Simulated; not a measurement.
# A two-dimensional sheet of Nb₂NF₂ of the M2XT2-fcc type: thickness against lattice constant

Computed with an electronic-structure code (DFT PBE+D3(BJ), scalar-relativistic, plane waves, PAW, unless a step's input says otherwise).

## Step 1: Starting point

It takes space group P-3m1 (No. 164, trigonal). Conventional cell: a = 3.104 Å, b = 3.104 Å, c = 34.000 Å, α = 90.00°, β = 90.00°, γ = 120.00°. Nb (site symmetry 3m) is surrounded by 3 F at 2.08 Å and 3 N at 2.19 Å. N (site symmetry -3m) is surrounded by 6 Nb at 2.19 Å. Around F (site symmetry 3m) lie 3 Nb at 2.08 Å.

As a file:

```cif
data_structure
_symmetry_space_group_name_H-M 'P-3m1'
_symmetry_Int_Tables_number 164
_cell_length_a 3.1041
_cell_length_b 3.1041
_cell_length_c 34.0000
_cell_angle_alpha 90.000
_cell_angle_beta 90.000
_cell_angle_gamma 120.000
_cell_volume 283.72
loop_
_atom_site_label
_atom_site_type_symbol
_atom_site_symmetry_multiplicity
_atom_site_Wyckoff_symbol
_atom_site_fract_x
_atom_site_fract_y
_atom_site_fract_z
_atom_site_occupancy
Nb1 Nb 2 d 0.33333 0.66667 0.53681 1
N1 N 1 b 0.00000 0.00000 0.50000 1
F1 F 2 d 0.66667 0.33333 0.56780 1
```

## Step 5: The grid

Atoms count from 1 in the order of the input.

The lattice constant and the thickness of a sheet are varied, nothing relaxed.

- lattice constant a of the sheet (both vectors scaled alike): 7 values from 2.991 to 3.512 Å
- thickness: height of F4 above F5, all heights scaled alike: 7 values from 4.195 to 5.168 Å

Nothing else is relaxed. Points are written as (first, second).

(The set-up runs are not shown.)

## Step 6: Point (2.991 Å, 4.519 Å)

The sheet is isolated along c: the input cuts the Coulomb interaction between periodic copies.

Input file input.yaml:

```yaml
crystal:
  lattice:
    - [2.991, 0.0, 0.0]
    - [-1.4955, 2.5902819827, 0.0]
    - [0.0, 0.0, 34.0]
  atoms:
    - { symbol: Nb, position: [0.3333333333, 0.6666666667, 0.5289011191] }
    - { symbol: Nb, position: [0.6666666667, 0.3333333333, 0.4710988809] }
    - { symbol: "N", position: [0.0, 0.0, 0.5] }
    - { symbol: F, position: [0.6666666667, 0.3333333333, 0.5664558824] }
    - { symbol: F, position: [0.3333333333, 0.6666666667, 0.4335441176] }
  periodic: [true, true, false]
basis:
  ecutwfc: 420
kpoints:
  mp_grid: { grid: [12, 12, 1] }
hamiltonian:
  xc: pbe
  dispersion: d3bj
scf:
  occupations: { method: gaussian, width: 0.1 }
output:
  forces: true
  stress: true
  eigenvalues: true
  write_density: true
  write_potential: true
  elf: true
  volumetric_format: npy
```

The run is started by

```bash
> dft run input.yaml --threads 1 --pin off --max-ram 3072MiB --backend cpu --events-out ev --progress --plain --runs-dir out
```

Q: Estimate wall time and peak memory on 1 thread of Intel Xeon Platinum 8259CL at 2.50GHz (Skylake/Cascade Lake), shared host.

About 14 s, with a peak of 0.54 GiB.
